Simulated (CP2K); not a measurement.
# B3LYP/cc-pVDZ run of BBrCl2 (SMILES ClB(Cl)Br)

Aim: the vertical singlet–triplet gap of BBrCl2 at B3LYP/cc-pVDZ, from 2 runs. 

The calculation is run with CP2K 2026.2.

2 further runs of the same task are left out: 2 that didn't finish.

## Step 1: Starting point

The species is BBrCl2 (4 atoms), meant as a singlet with charge 0. SMILES: `ClB(Cl)Br`. Geometry: relaxed at PBE0-D4/def2-TZVP.

Bond lengths: Cl1–B2 1.735 Å, B2–Cl3 1.735 Å, B2–Br4 1.901 Å. Angles: Cl1–B2–Cl3 120.1°, Cl1–B2–Br4 119.9°, Cl3–B2–Br4 119.9°.

## Step 2: A single-point energy at B3LYP/cc-pVDZ

Contents of mol.inp:

```
&GLOBAL
  PROJECT_NAME mol
  RUN_TYPE ENERGY
  PRINT_LEVEL MEDIUM
&END GLOBAL

&FORCE_EVAL
  METHOD QS
  &DFT
    BASIS_SET_FILE_NAME ./cc_pvdz.basis
    POTENTIAL_FILE_NAME POTENTIAL
    CHARGE 0
    MULTIPLICITY 1
    &QS
      METHOD GAPW
      EPS_DEFAULT 1.0E-10
    &END QS
    &MGRID
      CUTOFF 280
      REL_CUTOFF 50
      NGRIDS 4
    &END MGRID
    &POISSON
      PERIODIC NONE
      POISSON_SOLVER MULTIPOLE
    &END POISSON
    &SCF
      SCF_GUESS ATOMIC
      EPS_SCF 1.0E-07
      MAX_SCF 80
      ADDED_MOS 3
      &DIAGONALIZATION
        ALGORITHM STANDARD
      &END DIAGONALIZATION
      &MIXING
        METHOD DIRECT_P_MIXING
        ALPHA 0.4
      &END MIXING
    &END SCF
    &XC
      &XC_FUNCTIONAL
        &HYB_GGA_XC_B3LYP
        &END HYB_GGA_XC_B3LYP
      &END XC_FUNCTIONAL
      &HF
        FRACTION 0.2
        &SCREENING
          EPS_SCHWARZ 1.0E-10
          SCREEN_ON_INITIAL_P F
        &END SCREENING
        &INTERACTION_POTENTIAL
          POTENTIAL_TYPE COULOMB
        &END INTERACTION_POTENTIAL
        &MEMORY
          MAX_MEMORY 1050
        &END MEMORY
      &END HF
    &END XC
    &PRINT
      &MOMENTS
        PERIODIC F
        REFERENCE COM
        MAX_MOMENT 1
      &END MOMENTS
      &MO ON
        ENERGIES T
        OCCUPATION_NUMBERS T
        NDIGITS 6
        &EACH
          QS_SCF 0
        &END EACH
        ADD_LAST NUMERIC
      &END MO
      &LOWDIN ON
      &END LOWDIN
      &HIRSHFELD OFF
      &END HIRSHFELD
    &END PRINT
  &END DFT
  &SUBSYS
    &CELL
      ABC [angstrom] 8.6 9.7 9.7
      PERIODIC NONE
    &END CELL
    &COORD
      Cl     0.582100     0.666000     1.510800
      B      0.037200    -0.038100     0.022100
      Cl     0.444300    -1.679200    -0.365600
      Br    -1.008100     0.991100    -1.187600
    &END COORD
    &TOPOLOGY
      &CENTER_COORDINATES
      &END CENTER_COORDINATES
    &END TOPOLOGY
    &KIND Cl
      BASIS_SET cc-pVDZ
      POTENTIAL ALL
      LEBEDEV_GRID 194
      RADIAL_GRID 100
    &END KIND
    &KIND B
      BASIS_SET cc-pVDZ
      POTENTIAL ALL
      LEBEDEV_GRID 194
      RADIAL_GRID 100
    &END KIND
    &KIND Br
      BASIS_SET cc-pVDZ
      POTENTIAL ALL
      LEBEDEV_GRID 194
      RADIAL_GRID 100
    &END KIND
  &END SUBSYS
&END FORCE_EVAL
```

Run with:

```bash
$ OMP_NUM_THREADS=1 cp2k.psmp -i mol.inp -o mol.out
```

Standard output:

```text
CP2K| version string:                                       CP2K version 2026.2
[...]
 GLOBAL| Method name                                                        CP2K
[...]
 GLOBAL| Run type                                                         ENERGY
[...]
 DFT| Spin restricted Kohn-Sham (RKS) calculation                            RKS
 DFT| Multiplicity                                                             1
[...]
 DFT| Charge                                                                   0
[...]
 FUNCTIONAL| HYB_GGA_XC_B3LYP:
[...]
 QS| Method:                                                                GAPW
[...]
 QS| Density cutoff [a.u.]:                                                140.0
[...]
 QS| Relative density cutoff [a.u.]:                                        25.0
[...]
                             - Atoms:                                          4
[...]
                             - Spherical basis functions:                     77
[...]
 Number of electrons:                                                         74
[...]
     1 P_Mix/Diag. 0.40E+00   32.8     0.67784847     -3520.1358877092 -3.52E+03
[...]
    14 DIIS/Diag.  0.23E-07    1.3     0.00000003     -3519.5607887012  2.73E-12
  *** SCF run converged in    14 steps ***
[...]
  Overlap energy of the core charge distribution:               0.00000485890783
  Self energy of the core charge distribution:              -1105.06943044822697
  Core Hamiltonian energy:                                  -2612.55898886944033
  Hartree energy:                                             149.91939409114190
  Exchange-correlation energy:                                -19.11399559415550
  Hartree-Fock Exchange energy:                               -29.72137000874936
[...]
                     Mulliken Population Analysis
 #  Atom  Element  Kind  Atomic population                           Net charge
       1     Cl       1         17.016955                             -0.016955
       2     B        2          4.945901                              0.054099
       3     Cl       1         17.016527                             -0.016527
       4     Br       3         35.020617                             -0.020617
 # Total charge                             74.000000                  0.000000
[...]
  Dipole moment [Debye]
    X=  0.1001434E-01 Y= -0.1644528E-01 Z=  0.1349249E-01  Total=      0.0235113
 ENERGY| Total FORCE_EVAL ( QS ) energy [hartree]          -3519.560788701185629
[...]
```

Run time: 51 s. Hardware: 1 thread of Arm Neoverse V1, shared host; peak memory 0.51 GiB.

## Step 3: The triplet at the same level

Contents of calc.inp:

```
&GLOBAL
  PROJECT calc
  RUN_TYPE ENERGY
  PRINT_LEVEL MEDIUM
&END

&FORCE_EVAL
  METHOD QS
  &DFT
    BASIS_SET_FILE_NAME ./cc_pvdz.basis
    POTENTIAL_FILE_NAME POTENTIAL
    CHARGE 0
    MULTIPLICITY 3
    LSD T
    &QS
      METHOD GAPW
      EPS_DEFAULT 1.0E-10
    &END
    ! plane-wave cutoff in Ry
    &MGRID
      CUTOFF 280
      REL_CUTOFF 50
      NGRIDS 4
    &END
    ! no periodic images
    &POISSON
      PERIODIC NONE
      POISSON_SOLVER MULTIPOLE
    &END
    &SCF
      SCF_GUESS ATOMIC
      EPS_SCF 1.0E-06
      MAX_SCF 30
      &OT ON
        MINIMIZER DIIS
        PRECONDITIONER FULL_ALL
      &END
      &OUTER_SCF
        EPS_SCF 1.0E-06
        MAX_SCF 5
      &END
    &END
    ! functional
    &XC
      &XC_FUNCTIONAL
        &HYB_GGA_XC_B3LYP
        &END
      &END
      ! exact exchange
      &HF
        FRACTION 0.2
        &SCREENING
          EPS_SCHWARZ 1.0E-10
          SCREEN_ON_INITIAL_P F
        &END
        &INTERACTION_POTENTIAL
          POTENTIAL_TYPE COULOMB
        &END
        &MEMORY
          MAX_MEMORY 1050
        &END
      &END
    &END
    ! extra output
    &PRINT
      &MOMENTS
        PERIODIC F
        REFERENCE COM
        MAX_MOMENT 1
      &END
      &MO_CUBES
        NLUMO 5
        NHOMO -1
        WRITE_CUBE F
      &END
      &LOWDIN ON
      &END
      &HIRSHFELD OFF
      &END
    &END
  &END
  &SUBSYS
    &CELL
      ABC [angstrom] 8.6 9.7 9.7
      PERIODIC NONE
    &END
    &COORD
      SCALED T
      Cl   0.59245349   0.60412887   0.63909278
      B    0.52909302   0.53154124   0.48561856
      Cl   0.57643023   0.36235567   0.44564948
      Br   0.40754651   0.63764433   0.36090722
    &END
    &KIND Cl
      BASIS_SET cc-pVDZ
      POTENTIAL ALL
      LEBEDEV_GRID 194
      RADIAL_GRID 100
    &END
    &KIND B
      BASIS_SET cc-pVDZ
      POTENTIAL ALL
      LEBEDEV_GRID 194
      RADIAL_GRID 100
    &END
    &KIND Br
      BASIS_SET cc-pVDZ
      POTENTIAL ALL
      LEBEDEV_GRID 194
      RADIAL_GRID 100
    &END
  &END
&END
```

Run with:

```bash
$ OMP_NUM_THREADS=1 cp2k.psmp -i calc.inp -o calc.out
```

Standard output:

```text
CP2K| version string:                                       CP2K version 2026.2
[...]
 GLOBAL| Method name                                                        CP2K
[...]
 GLOBAL| Run type                                                         ENERGY
[...]
 DFT| Spin unrestricted (spin-polarized) Kohn-Sham calculation               UKS
 DFT| Multiplicity                                                             3
[...]
 DFT| Charge                                                                   0
[...]
 FUNCTIONAL| HYB_GGA_XC_B3LYP:
[...]
 QS| Method:                                                                GAPW
[...]
 QS| Density cutoff [a.u.]:                                                140.0
[...]
 QS| Relative density cutoff [a.u.]:                                        25.0
[...]
                             - Atoms:                                          4
[...]
                             - Spherical basis functions:                     77
[...]
 Number of electrons:                                                         38
[...]
     1 OT DIIS     0.15E+00   33.2     0.31934933     -3403.9489454433 -3.40E+03
[...]
    30 OT DIIS     0.15E+00    2.4     0.00000070     -3519.3698820098 -4.95E-09
  *** SCF run converged in    30 steps ***
[...]
  Overlap energy of the core charge distribution:               0.00000485890879
  Self energy of the core charge distribution:              -1105.06943044822697
  Core Hamiltonian energy:                                  -2612.36703689701790
  Hartree energy:                                             149.88581701160703
  Exchange-correlation energy:                                -19.10036597774119
  Hartree-Fock Exchange energy:                               -29.70885619274738
[...]
                     Mulliken Population Analysis
 #  Atom  Element  Kind  Atomic population (alpha,beta) Net charge  Spin moment
       1     Cl       1         8.644478     8.321330     0.034191     0.323148
       2     B        2         3.021576     2.194739    -0.216315     0.826836
       3     Cl       1         8.644560     8.321789     0.033651     0.322771
       4     Br       3        17.689386    17.162141     0.148473     0.527245
 # Total charge and spin       38.000000    36.000000     0.000000     2.000000
[...]
  Dipole moment [Debye]
    X= -0.5995325E+00 Y=  0.5875604E+00 Z= -0.6854750E+00  Total=      1.0837631
[...]
 HOMO - LUMO gap [eV] :    1.787059
 ENERGY| Total FORCE_EVAL ( QS ) energy [hartree]          -3519.369882009834328
[...]
```

Run time: 2.9 min. Hardware: 1 thread of Arm Neoverse V1, shared host; peak memory 0.62 GiB.

## Step 4: What came out

At B3LYP/cc-pVDZ:

| quantity | value |
| --- | --- |
| singlet: total energy | -3519.56079 Eh |
| singlet: dipole moment | 0.02 D |
| singlet: HOMO energy | -8.16 eV |
| singlet: LUMO energy | -1.68 eV |
| singlet: HOMO–LUMO gap | 6.48 eV |
| triplet: total energy | -3519.36988 Eh |
| triplet: dipole moment | 1.08 D |
| triplet: HOMO energy (highest over α and β) | -3.10 eV |
| triplet: ⟨S²⟩ | 2.006 |
| vertical energy of the triplet above the singlet | 5.195 eV |

At this shape the triplet lies 5.19 eV (120 kcal/mol) above the singlet.
